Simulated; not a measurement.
# MoH5: from a guess to a relaxed structure, part 2 of 4

Where does this trial cell of MoH5 go when cell and atoms are let free?

DFT PBE, scalar-relativistic, plane waves, PAW. Earlier steps stand in the parts before.

## 3. Coarse relaxation

Input file input.yaml:

```yaml
crystal:
  lattice:
    - [-1.9877849, 1.9877849, 3.25212501]
    - [1.9877849, -1.9877849, 3.25212501]
    - [1.9877849, 1.9877849, -3.25212501]
  atoms:
    - { symbol: H, position: [0.70418576, 0.70418576, 0.0] }
    - { symbol: H, position: [0.29581424, 0.29581424, 0.0] }
    - { symbol: H, position: [0.5, 0.5, 0.0] }
    - { symbol: H, position: [0.5, 0.0, 0.5] }
    - { symbol: H, position: [0.0, 0.5, 0.5] }
    - { symbol: Mo, position: [0.0, 0.0, 0.0] }
basis:
  ecutwfc: 420
kpoints:
  mp_grid: { grid: [6, 6, 6] }
hamiltonian:
  xc: pbe
scf:
  occupations: { method: gaussian, width: 0.1 }
  lower_state_search: "off"
output:
  forces: true
  stress: true
  eigenvalues: true
relax:
  adjacent_minimum: "off"
  f_tol: 0.04
  max_steps: 70
  cell: { stress_tol: 0.4 }
```

Run with:

```console
$ dft run input.yaml --threads 1 --pin off --max-ram 2560MiB --backend cpu --events-out ev --progress --plain --runs-dir out
```

Output:

```text
Warning: RAYON_NUM_THREADS=1 ignored (pool sized by the plan → 1); use --threads N
Engine: dft, aarch64-unknown-linux-gnu
Pseudopotentials: kind: paw
Pseudopotential: H, paw, valence charge 1, recommended cutoff 420 eV (normal), H.paw
Pseudopotential: Mo, paw, valence charge 14, recommended cutoff 420 eV (normal), Mo.paw
Functional definition: PBE
  parameter kappa = 0.804
  parameter beta = 0.06672455060314922
  exchange = pbe_x(kappa = kappa, mu = beta*pi^2/3)
  correlation = pbe_c(beta = beta)
Crystal: 6 atoms, lattice volume = 51.400 Å³
Basis set: ecut = 420 eV, 1007 PW (Γ), exchange–correlation on 60×60×60 points (8 copies of the dense FFT grid, shifted against one another)
Bands: 16, of which v1, the nominal top of the filled ones, is band 10 counted from 1 (9 counted from 0)
Symmetry: 16 space group operations
Space group: I4/mmm (ITA 139), of the structure as read, at distance tolerance 3.7e-5 Å
k-points: 30 of 216
Non-local potential: H, projectors of the file, l = 0: 2, l = 1: 1
Non-local potential: Mo, projectors of the file, l = 0: 3, l = 1: 2, l = 2: 2, l = 3: 1
PAW form: soft (Blöchl's): semilocal exchange-correlation on the pseudo side does not see the compensation charge
PAW one-centre angular grid: H, 110 points (default); XC on 64 Gauss nodes
PAW one-centre angular grid: Mo, 590 points (default); XC on 64 Gauss nodes
Initial density: superposition of atomic densities (neutral atoms: chi_scale 0, normalization atom), corrected by the library's trained network
Initial wavefunctions: pseudopotential atomic-orbital guess
Functional: x = pbe(κ = 0.804, μ = 0.2195149727645171), c = pbe(β = 0.06672455060314922)
SCF iter   1: F=—  HF=-5029.110693 eV  |F-HF|=—  |Δ(HF+E_count)|=         —  Δρ=1.78e-2  dr2=5.58e-2  ethr=1.77e-3  ⟨swp⟩=5.4  Hψ=2451  notcnv=0  defer=1
preconditioner: auto → Kerker (q_TF=auto, 2.311 Å⁻¹)  [metal: Δε(μ)=0.031 eV  Ē_g=7.189 eV  σ=0.100 eV  W_gap=0.17  n_scr=14 (ndim 8)  ℏωp=17.2 eV  f_vac=0.000  D(μ)=5.46/eV (n_scr^D=60)]
SCF iter   2: F=—  HF=-5029.107943 eV  |F-HF|=—  |Δ(HF+E_count)|=   2.75e-3  Δρ=8.68e-3  dr2=1.38e-2  ethr=2.94e-4  ⟨swp⟩=1.0  Hψ=720  notcnv=0  defer=1
SCF iter   3: F=—  HF=-5029.108767 eV  |F-HF|=—  |Δ(HF+E_count)|=   8.24e-4  Δρ=2.02e-3  dr2=1.18e-3  ethr=7.28e-5  ⟨swp⟩=1.0  Hψ=452  notcnv=0  defer=1
SCF iter   4: F=—  HF=-5029.108995 eV  |F-HF|=—  |Δ(HF+E_count)|=   2.28e-4  Δρ=4.10e-4  dr2=9.67e-5  ethr=6.22e-6  ⟨swp⟩=1.3  Hψ=492  notcnv=0  defer=1
SCF iter   5: F=—  HF=-5029.109066 eV  |F-HF|=—  |Δ(HF+E_count)|=   7.13e-5  Δρ=8.34e-5  dr2=3.64e-6  ethr=5.09e-7  ⟨swp⟩=2.0  Hψ=593  notcnv=0  defer=1
SCF iter   6: F=—  HF=-5029.109068 eV  |F-HF|=—  |Δ(HF+E_count)|=   2.02e-6  Δρ=1.78e-5  dr2=1.49e-7  ethr=1.92e-8  ⟨swp⟩=2.1  Hψ=599  notcnv=0  defer=1
SCF iter   7: F=-5029.109068 eV  HF=-5029.109068 eV  |F-HF|=3.01e-9  |Δ(HF+E_count)|=   6.84e-8  Δρ=3.44e-6  dr2=5.52e-9  ethr=5.26e-10  ⟨swp⟩=7.6  Hψ=1800  notcnv=0
SCF 1 converged in 7 iterations: F = -5029.109068 eV  dr2 = 5.52e-9
relax step   1: F+E_penalty+E_count = -5029.10906843 eV  Δ(F+E_penalty+E_count) = +0.000e0 eV  max|allowed force component| = 4.429e-1 eV/Å  Δτ_max = 0.0000 Å  P = -16.753 GPa  Ω = 51.400 Å³  (7 SCF iters, dr2 threshold 1.00e-7 eV, accepted)
Crystal: 6 atoms, lattice volume = 45.233 Å³
Basis set: ecut = 420 eV, 895 PW (Γ), exchange–correlation on 60×60×60 points (8 copies of the dense FFT grid, shifted against one another)
Initial density: handed on by an earlier stage of this run
Initial wavefunctions: those handed on with the density
iter 1 solved again at ethr=1.06e-3 eV; its pass at ethr=3.10e-3 eV (dr2=2.01e-1 eV) is discarded
SCF iter   1: F=—  HF=-5029.788614 eV  |F-HF|=—  |Δ(HF+E_count)|=         —  Δρ=1.83e-2  dr2=2.02e-1  ethr=1.06e-3  ⟨swp⟩=1.0  Hψ=2969  notcnv=0
preconditioner: auto → Kerker (q_TF=auto, 2.361 Å⁻¹)  [metal: Δε(μ)=0.039 eV  Ē_g=8.030 eV  σ=0.100 eV  W_gap=0.21  n_scr=14 (ndim 8)  ℏωp=18.3 eV  f_vac=0.000  D(μ)=4.53/eV (n_scr^D=60)]
SCF iter   2: F=—  HF=-5029.760538 eV  |F-HF|=—  |Δ(HF+E_count)|=   2.81e-2  Δρ=1.09e-2  dr2=7.37e-2  ethr=1.06e-3  ⟨swp⟩=1.0  Hψ=480  notcnv=0
SCF iter   3: F=—  HF=-5029.744201 eV  |F-HF|=—  |Δ(HF+E_count)|=   1.63e-2  Δρ=8.80e-4  dr2=2.30e-4  ethr=3.88e-4  ⟨swp⟩=1.6  Hψ=514  notcnv=0
SCF iter   4: F=—  HF=-5029.744269 eV  |F-HF|=—  |Δ(HF+E_count)|=   6.73e-5  Δρ=3.68e-4  dr2=3.13e-5  ethr=1.21e-6  ⟨swp⟩=2.9  Hψ=990  notcnv=0
SCF iter   5: F=—  HF=-5029.744278 eV  |F-HF|=—  |Δ(HF+E_count)|=   9.81e-6  Δρ=7.97e-5  dr2=1.66e-6  ethr=1.64e-7  ⟨swp⟩=2.0  Hψ=662  notcnv=0
SCF iter   6: F=-5029.744280 eV  HF=-5029.744280 eV  |F-HF|=1.09e-8  |Δ(HF+E_count)|=   1.19e-6  Δρ=1.63e-5  dr2=1.01e-7  ethr=3.16e-9  ⟨swp⟩=6.4  Hψ=2084  notcnv=0
SCF 2 converged in 6 iterations: F = -5029.744280 eV  dr2 = 1.01e-7
relax step   2: F+E_penalty+E_count = -5029.74427956 eV  Δ(F+E_penalty+E_count) = -6.352e-1 eV  max|allowed force component| = 5.128e-1 eV/Å  Δτ_max = 0.0560 Å  P = -11.806 GPa  Ω = 45.233 Å³  energy of the carried Pulay correction = +7.784e-3 eV  (6 SCF iters, dr2 threshold 6.00e-7 eV, accepted)
Crystal: 6 atoms, lattice volume = 40.817 Å³
Basis set: ecut = 420 eV, 797 PW (Γ), exchange–correlation on 60×60×60 points (8 copies of the dense FFT grid, shifted against one another)
iter 1 solved again at ethr=1.17e-3 eV; its pass at ethr=3.10e-3 eV (dr2=2.23e-1 eV) is discarded
SCF iter   1: F=—  HF=-5030.139473 eV  |F-HF|=—  |Δ(HF+E_count)|=         —  Δρ=2.09e-2  dr2=2.22e-1  ethr=1.17e-3  ⟨swp⟩=1.0  Hψ=3027  notcnv=0
preconditioner: auto → Kerker (q_TF=auto, 2.402 Å⁻¹)  [metal: Δε(μ)=0.027 eV  Ē_g=8.731 eV  σ=0.100 eV  W_gap=0.15  n_scr=14 (ndim 8)  ℏωp=19.3 eV  f_vac=0.000  D(μ)=4.54/eV (n_scr^D=60)]
SCF iter   2: F=—  HF=-5030.093790 eV  |F-HF|=—  |Δ(HF+E_count)|=   4.57e-2  Δρ=7.90e-3  dr2=2.45e-2  ethr=1.17e-3  ⟨swp⟩=2.0  Hψ=658  notcnv=0
SCF iter   3: F=—  HF=-5030.087831 eV  |F-HF|=—  |Δ(HF+E_count)|=   5.96e-3  Δρ=2.93e-3  dr2=2.84e-3  ethr=1.29e-4  ⟨swp⟩=1.0  Hψ=549  notcnv=0
SCF iter   4: F=—  HF=-5030.087178 eV  |F-HF|=—  |Δ(HF+E_count)|=   6.53e-4  Δρ=4.06e-4  dr2=4.85e-5  ethr=1.50e-5  ⟨swp⟩=2.7  Hψ=760  notcnv=0
SCF iter   5: F=—  HF=-5030.087189 eV  |F-HF|=—  |Δ(HF+E_count)|=   1.18e-5  Δρ=1.97e-4  dr2=9.98e-6  ethr=2.55e-7  ⟨swp⟩=2.1  Hψ=644  notcnv=0
SCF iter   6: F=-5030.087191 eV  HF=-5030.087191 eV  |F-HF|=1.88e-7  |Δ(HF+E_count)|=   1.44e-6  Δρ=3.75e-5  dr2=5.30e-7  ethr=3.16e-9  ⟨swp⟩=4.8  Hψ=2342  notcnv=0
SCF 3 converged in 6 iterations: F = -5030.087191 eV  dr2 = 5.30e-7
relax step   3: F+E_penalty+E_count = -5030.08719107 eV  Δ(F+E_penalty+E_count) = -3.429e-1 eV  max|allowed force component| = 2.891e-1 eV/Å  Δτ_max = 0.0797 Å  P = -5.039 GPa  Ω = 40.817 Å³  energy of the carried Pulay correction = +1.400e-2 eV  (6 SCF iters, dr2 threshold 6.00e-7 eV, accepted)
Crystal: 6 atoms, lattice volume = 39.050 Å³
Basis set: ecut = 420 eV, 749 PW (Γ), exchange–correlation on 60×60×60 points (8 copies of the dense FFT grid, shifted against one another)
iter 1 solved again at ethr=7.72e-4 eV; its pass at ethr=3.10e-3 eV (dr2=1.47e-1 eV) is discarded
SCF iter   1: F=—  HF=-5030.214613 eV  |F-HF|=—  |Δ(HF+E_count)|=         —  Δρ=1.86e-2  dr2=1.45e-1  ethr=7.72e-4  ⟨swp⟩=1.0  Hψ=3115  notcnv=0
preconditioner: auto → Kerker (q_TF=auto, 2.420 Å⁻¹)  [metal: Δε(μ)=0.018 eV  Ē_g=9.098 eV  σ=0.100 eV  W_gap=0.10  n_scr=14 (ndim 8)  ℏωp=19.7 eV  f_vac=0.000  D(μ)=3.74/eV (n_scr^D=58)]
SCF iter   2: F=—  HF=-5030.184912 eV  |F-HF|=—  |Δ(HF+E_count)|=   2.97e-2  Δρ=8.13e-3  dr2=2.17e-2  ethr=7.63e-4  ⟨swp⟩=2.0  Hψ=587  notcnv=0
SCF iter   3: F=—  HF=-5030.179176 eV  |F-HF|=—  |Δ(HF+E_count)|=   5.74e-3  Δρ=2.00e-3  dr2=1.30e-3  ethr=1.14e-4  ⟨swp⟩=1.2  Hψ=502  notcnv=0
SCF iter   4: F=—  HF=-5030.178926 eV  |F-HF|=—  |Δ(HF+E_count)|=   2.50e-4  Δρ=3.45e-4  dr2=1.87e-5  ethr=6.85e-6  ⟨swp⟩=2.2  Hψ=610  notcnv=0
SCF iter   5: F=—  HF=-5030.178948 eV  |F-HF|=—  |Δ(HF+E_count)|=   2.22e-5  Δρ=6.74e-5  dr2=1.31e-6  ethr=9.85e-8  ⟨swp⟩=2.2  Hψ=641  notcnv=0
SCF iter   6: F=-5030.178949 eV  HF=-5030.178949 eV  |F-HF|=3.54e-8  |Δ(HF+E_count)|=   2.18e-7  Δρ=1.31e-5  dr2=3.52e-8  ethr=3.16e-9  ⟨swp⟩=6.4  Hψ=2081  notcnv=0
SCF 4 converged in 6 iterations: F = -5030.178949 eV  dr2 = 3.52e-8
relax step   4: F+E_penalty+E_count = -5030.17894868 eV  Δ(F+E_penalty+E_count) = -9.176e-2 eV  max|allowed force component| = 2.156e-2 eV/Å  Δτ_max = 0.0601 Å  P = -0.340 GPa  Ω = 39.050 Å³  energy of the carried Pulay correction = +1.666e-2 eV  (6 SCF iters, dr2 threshold 6.00e-7 eV, accepted)
Crystal: 6 atoms, lattice volume = 38.893 Å³
Basis set: ecut = 420 eV, 757 PW (Γ), exchange–correlation on 60×60×60 points (8 copies of the dense FFT grid, shifted against one another)
iter 1 solved again at ethr=4.22e-6 eV; its pass at ethr=3.10e-3 eV (dr2=8.02e-4 eV) is discarded
SCF iter   1: F=—  HF=-5030.180465 eV  |F-HF|=—  |Δ(HF+E_count)|=         —  Δρ=1.68e-3  dr2=8.15e-4  ethr=4.22e-6  ⟨swp⟩=1.4  Hψ=2850  notcnv=0
preconditioner: auto → Kerker (q_TF=auto, 2.421 Å⁻¹)  [metal: Δε(μ)=0.005 eV  Ē_g=9.055 eV  σ=0.100 eV  W_gap=0.03  n_scr=14 (ndim 8)  ℏωp=19.7 eV  f_vac=0.000  D(μ)=3.61/eV (n_scr^D=58)]
SCF iter   2: F=—  HF=-5030.180300 eV  |F-HF|=—  |Δ(HF+E_count)|=   1.64e-4  Δρ=8.57e-4  dr2=2.08e-4  ethr=4.22e-6  ⟨swp⟩=1.0  Hψ=480  notcnv=0
SCF iter   3: F=—  HF=-5030.180245 eV  |F-HF|=—  |Δ(HF+E_count)|=   5.58e-5  Δρ=1.08e-4  dr2=4.31e-6  ethr=1.10e-6  ⟨swp⟩=2.1  Hψ=556  notcnv=0
SCF iter   4: F=-5030.180244 eV  HF=-5030.180244 eV  |F-HF|=1.91e-7  |Δ(HF+E_count)|=   5.92e-7  Δρ=3.96e-5  dr2=3.39e-7  ethr=3.16e-9  ⟨swp⟩=6.4  Hψ=2167  notcnv=0
SCF 5 converged in 4 iterations: F = -5030.180244 eV  dr2 = 3.39e-7
relax step   5: F+E_penalty+E_count = -5030.18024429 eV  Δ(F+E_penalty+E_count) = -1.296e-3 eV  max|allowed force component| = 9.526e-3 eV/Å  Δτ_max = 0.0048 Å  P = -0.136 GPa  Ω = 38.893 Å³  energy of the carried Pulay correction = +1.690e-2 eV  (4 SCF iters, dr2 threshold 6.00e-7 eV, accepted)
Basis set: ecut = 420 eV, 757 PW (Γ), exchange–correlation on 54×54×54 points (8 copies of the dense FFT grid, shifted against one another)
Initial wavefunctions: pseudopotential atomic-orbital guess (no wavefunctions were taken with the density)
iter 1 solved again at ethr=1.77e-7 eV; its pass at ethr=3.10e-3 eV (dr2=3.37e-5 eV) is discarded
SCF iter   1: F=—  HF=-5030.170576 eV  |F-HF|=—  |Δ(HF+E_count)|=         —  Δρ=7.33e-4  dr2=2.33e-5  ethr=1.77e-7  ⟨swp⟩=2.3  Hψ=3618  notcnv=0
preconditioner: auto → Kerker (q_TF=auto, 2.421 Å⁻¹)  [metal: Δε(μ)=0.008 eV  Ē_g=9.057 eV  σ=0.100 eV  W_gap=0.04  n_scr=14 (ndim 8)  ℏωp=19.7 eV  f_vac=0.000  D(μ)=3.61/eV (n_scr^D=58)]
SCF iter   2: F=—  HF=-5030.170659 eV  |F-HF|=—  |Δ(HF+E_count)|=   8.21e-5  Δρ=3.86e-4  dr2=5.73e-6  ethr=1.23e-7  ⟨swp⟩=2.2  Hψ=638  notcnv=0
SCF iter   3: F=—  HF=-5030.170691 eV  |F-HF|=—  |Δ(HF+E_count)|=   3.28e-5  Δρ=3.78e-5  dr2=1.89e-7  ethr=3.02e-8  ⟨swp⟩=2.0  Hψ=634  notcnv=0
SCF iter   4: F=—  HF=-5030.170693 eV  |F-HF|=—  |Δ(HF+E_count)|=   2.05e-6  Δρ=4.42e-6  dr2=4.26e-9  ethr=9.94e-10  ⟨swp⟩=2.1  Hψ=652  notcnv=0
SCF iter   5: F=-5030.170693 eV  HF=-5030.170693 eV  |F-HF|=8.09e-11  |Δ(HF+E_count)|=   5.09e-9  Δρ=7.31e-7  dr2=2.07e-10  ethr=2.02e-11  ⟨swp⟩=4.1  Hψ=1366  notcnv=0
SCF 6 converged in 5 iterations: F = -5030.170693 eV  dr2 = 2.07e-10
relax step   6: F+E_penalty+E_count = -5030.17069341 eV  Δ(F+E_penalty+E_count) = +9.551e-3 eV  max|allowed force component| = 5.556e-3 eV/Å  Δτ_max = 0.0000 Å  P = -0.297 GPa  Ω = 38.893 Å³  stress off target by 5.28e-1 GPa  SCF on the basis re-selected at this cell (its energy is not comparable with the rows above)  (5 SCF iters)
basis re-selected at this cell: Δ(F+E_penalty+E_count) = +9.551e-3 eV, ΔP = -0.162 GPa vs the last step (what re-selecting the basis moved, of the pressure what is left beyond the Pulay correction that the steps carried, after the strain that the cell walked since its last selection, with what the two solves' SCF thresholds leave and, on support functions, any second-order correction that the steps lacked; it is no measure of the basis error at this ecutwfc). The dense FFT grid was sized anew with the basis: this SCF ran on 27×27×27 points, the steps before it on 30×30×30, so part of this shift can come from that change (see relax.cell in the input reference). This SCF's stress stands 5.28e-1 GPa from its target on what of the cell is left free (relax.cell.stress_tol is 4.00e-1 GPa) and its largest allowed force component is 5.56e-3 eV/Å (relax.f_tol is 4.00e-2 eV/Å): not within both, so this SCF does not close the relaxation
Crystal: 6 atoms, lattice volume = 38.793 Å³
iter 1 solved again at ethr=8.43e-7 eV; its pass at ethr=3.10e-3 eV (dr2=1.60e-4 eV) is discarded
SCF iter   1: F=—  HF=-5030.171043 eV  |F-HF|=—  |Δ(HF+E_count)|=         —  Δρ=6.02e-4  dr2=1.60e-4  ethr=8.43e-7  ⟨swp⟩=2.1  Hψ=2696  notcnv=0
preconditioner: auto → Kerker (q_TF=auto, 2.422 Å⁻¹)  [metal: Δε(μ)=0.012 eV  Ē_g=9.080 eV  σ=0.100 eV  W_gap=0.07  n_scr=14 (ndim 8)  ℏωp=19.8 eV  f_vac=0.000  D(μ)=3.58/eV (n_scr^D=58)]
SCF iter   2: F=—  HF=-5030.171010 eV  |F-HF|=—  |Δ(HF+E_count)|=   3.30e-5  Δρ=2.27e-4  dr2=1.62e-5  ethr=8.43e-7  ⟨swp⟩=1.3  Hψ=503  notcnv=0
SCF iter   3: F=—  HF=-5030.171005 eV  |F-HF|=—  |Δ(HF+E_count)|=   4.78e-6  Δρ=7.92e-5  dr2=2.28e-6  ethr=8.52e-8  ⟨swp⟩=2.1  Hψ=628  notcnv=0
SCF iter   4: F=-5030.171005 eV  HF=-5030.171005 eV  |F-HF|=1.67e-8  |Δ(HF+E_count)|=   5.50e-7  Δρ=1.50e-5  dr2=6.99e-8  ethr=3.16e-9  ⟨swp⟩=5.6  Hψ=1982  notcnv=0
SCF 7 converged in 4 iterations: F = -5030.171005 eV  dr2 = 6.99e-8
relax step   7: F+E_penalty+E_count = -5030.17100454 eV  Δ(F+E_penalty+E_count) = -3.111e-4 eV  max|allowed force component| = 2.759e-3 eV/Å  Δτ_max = 0.0008 Å  P = -0.011 GPa  Ω = 38.793 Å³  energy of the carried Pulay correction = +1.699e-4 eV  (4 SCF iters, dr2 threshold 6.00e-7 eV, accepted)
iter 1 solved again at ethr=2.36e-8 eV; its pass at ethr=3.10e-3 eV (dr2=4.48e-6 eV) is discarded
SCF iter   1: F=—  HF=-5030.170843 eV  |F-HF|=—  |Δ(HF+E_count)|=         —  Δρ=2.06e-5  dr2=8.81e-8  ethr=2.36e-8  ⟨swp⟩=3.3  Hψ=3797  notcnv=0
preconditioner: auto → Kerker (q_TF=auto, 2.422 Å⁻¹)  [metal: Δε(μ)=0.008 eV  Ē_g=9.078 eV  σ=0.100 eV  W_gap=0.05  n_scr=14 (ndim 8)  ℏωp=19.8 eV  f_vac=0.000  D(μ)=3.58/eV (n_scr^D=58)]
SCF iter   2: F=—  HF=-5030.170843 eV  |F-HF|=—  |Δ(HF+E_count)|=   1.63e-8  Δρ=1.04e-5  dr2=1.44e-8  ethr=4.64e-10  ⟨swp⟩=2.2  Hψ=594  notcnv=0
SCF iter   3: F=-5030.170843 eV  HF=-5030.170843 eV  |F-HF|=2.10e-9  |Δ(HF+E_count)|=   1.59e-8  Δρ=3.92e-6  dr2=2.89e-9  ethr=2.02e-11  ⟨swp⟩=5.2  Hψ=1641  notcnv=0
SCF 8 converged in 3 iterations: F = -5030.170843 eV  dr2 = 2.89e-9
relax step   8: F+E_penalty+E_count = -5030.17084263 eV  Δ(F+E_penalty+E_count) = +1.619e-4 eV  max|allowed force component| = 2.689e-3 eV/Å  Δτ_max = 0.0000 Å  P = -0.011 GPa  Ω = 38.793 Å³  stress off target by 3.22e-2 GPa  SCF on the basis re-selected at this cell (its energy is not comparable with the rows above)  (3 SCF iters)
basis re-selected at this cell: Δ(F+E_penalty+E_count) = +1.619e-4 eV, ΔP = -0.000 GPa vs the last step (what re-selecting the basis moved, of the pressure what is left beyond the Pulay correction that the steps carried, after the strain that the cell walked since its last selection, with what the two solves' SCF thresholds leave and, on support functions, any second-order correction that the steps lacked; it is no measure of the basis error at this ecutwfc). This SCF's stress stands 3.22e-2 GPa from its target on what of the cell is left free (relax.cell.stress_tol is 4.00e-1 GPa) and its largest allowed force component is 2.69e-3 eV/Å (relax.f_tol is 4.00e-2 eV/Å): within both
SCF converged after 3 iterations
Free energy (F): -5030.170843 eV
Harris-Foulkes:  -5030.170843 eV  (|F-HF|=2.10e-9)
Internal energy: -5030.152934 eV  (E = F + TS)
E sigma→0 (E₀):  -5030.161888 eV
Entropy (-TS):   -0.017909 eV (-2.985 meV/atom)
Fermi energy:    8.590468 eV
--- Per-component energies (eV) ---
  E_band       = -216.402174
  E_kinetic    = 506.634568
  E_local      = -1306.327295  (includes V_loc(G=0)·N_el)
  E_nonlocal   = 151.742321
  E_hartree    = 431.364588
  E_xc         = -226.052879
  E_vxc        = -284.034913  (∫ρ·V_xc dr)
  E_paw        = -3203.911632  (= ΣΔE_a)
  E_vpaw       = -147.139204  (= ΣTr[D̂ρ^β])
  E_aug_tail   = -0.005949  (compensation charges beyond the density's cutoff)
  E_ewald      = -1383.596656
  E_smearing   = -0.017909  (= −TS)
  E_closure    = 0.000000  (closes the sum)
  Σ components = -5030.170843   (vs F -5030.170843, Δ=0.00e0)
--- Forces (eV/Å), atoms counted from 1 ---
  atom   1  H      0.00000000     0.00000000    -0.00268918
  atom   2  H      0.00000000     0.00000000     0.00268918
  atom   3  H     -0.00000000     0.00000000     0.00000000
  atom   4  H     -0.00000000     0.00000000     0.00000000
  atom   5  H      0.00000000     0.00000000     0.00000000
  atom   6  Mo     0.00000000     0.00000000     0.00000000
  max |Σ_I F_I| component: 1.73e-18 eV/Å
--- Stress (GPa, compression-positive) ---
       -0.032174       0.000000       0.000000
        0.000000      -0.032174       0.000000
       -0.000000       0.000000       0.031210
  P = ⅓ Tr σ = -0.0110 GPa (-0.110 kbar)
--- Band table (eV; the first three rows and the last of 30) ---
  k-point 0: bands = ["-52.7167", "-26.7716", "-26.7716", "-26.7373", "-2.6987", "3.5822", "4.9492", "7.7858", "7.7858", "8.0501", "8.5905", "9.6262", "16.9793", "16.9793", "17.2968", "17.5774"]
  k-point 1: bands = ["-52.7148", "-26.7932", "-26.7854", "-26.7427", "-2.2093", "3.9926", "4.7396", "6.9439", "7.3891", "8.0954", "9.0770", "9.5727", "14.1687", "17.4340", "18.0229", "19.1487"]
  k-point 2: bands = ["-52.7110", "-26.8349", "-26.8131", "-26.7535", "-1.2038", "4.3233", "5.1847", "6.6262", "6.7174", "7.8615", "9.3949", "10.0159", "10.8541", "13.8332", "18.6453", "19.9354"]
  k-point 29: bands = ["-52.7119", "-26.7939", "-26.7900", "-26.7900", "-1.3690", "2.6901", "4.3878", "6.4182", "9.0418", "9.2953", "9.2953", "9.6871", "13.0688", "13.0688", "16.7684", "18.7470"]
--- Relaxed structure (6 steps of the walk, 6 accepted, 2 SCFs on fresh bases) ---
  F+E_penalty+E_count = -5030.17084263 eV   max|allowed force component| = 2.689e-3 eV/Å   (the final SCF, on the basis selected at the relaxed cell)
  cell:  # Å, volume = 38.7925 Å³
    - [-1.8677828687923559, 1.8677828687923559, 2.7799378811998974]
    - [1.8677828687923559, -1.8677828687923559, 2.7799378811998974]
    - [1.8677828687923559, 1.8677828687923559, -2.7799378811998974]
  atoms:
    - { symbol: H, position: [0.6747034986502872, 0.6747034986502872, 1.6397965937043405e-33] }
    - { symbol: H, position: [0.325296501349713, 0.325296501349713, 1.8189452803957295e-33] }
    - { symbol: H, position: [0.5, 0.5, -3.021180925263471e-33] }
    - { symbol: H, position: [0.5000000000000001, 1.422432795494379e-18, 0.5000000000000001] }
    - { symbol: H, position: [1.4224327954943794e-18, 0.5000000000000001, 0.5000000000000001] }
    - { symbol: Mo, position: [1.422432795494379e-18, 1.422432795494379e-18, -8.944500930476628e-35] }
```

Run time: 13 s. Hardware: 1 thread of Arm Neoverse V1, shared host; peak memory 0.32 GiB.

The steps of the relaxation:

```
step  E - E(step 1) (eV/cell)  largest force component (eV/Å)  pressure (GPa)  volume (Å³)
   1                   0.0000                          0.4429          -16.75        51.40
   2                  -0.6352                          0.5128          -11.81        45.23
   3                  -0.9781                          0.2891           -5.04        40.82
   4                  -1.0699                          0.0216           -0.34        39.05
   5                  -1.0712                          0.0095           -0.14        38.89
   6                  -1.0616                          0.0056           -0.30        38.89
   7                  -1.0619                          0.0028           -0.01        38.79
   8                  -1.0618                          0.0027           -0.01        38.79
```

Step 1 is the start. Steps 6, 8 each repeat the geometry before them on a plane-wave basis chosen anew, so the energy can jump there without any move.

Lengths and angles in the start's conventional setting:

|  | before | after | change |
| --- | --- | --- | --- |
| a (Å) | 3.976 | 3.736 | -6.0 % |
| b (Å) | 3.976 | 3.736 | -6.0 % |
| c (Å) | 6.504 | 5.560 | -14.5 % |
| volume (Å³/atom) | 8.57 | 6.47 | -24.5 % |
| shortest distance (Å) | 1.328 | 0.971 | -26.9 % |
| space group (0.01 Å) | I4/mmm | I4/mmm | same |

The run keeps the 16 symmetry operations of the start, so it could not have lowered the symmetry.

(Part 2 of 4 ends here.)
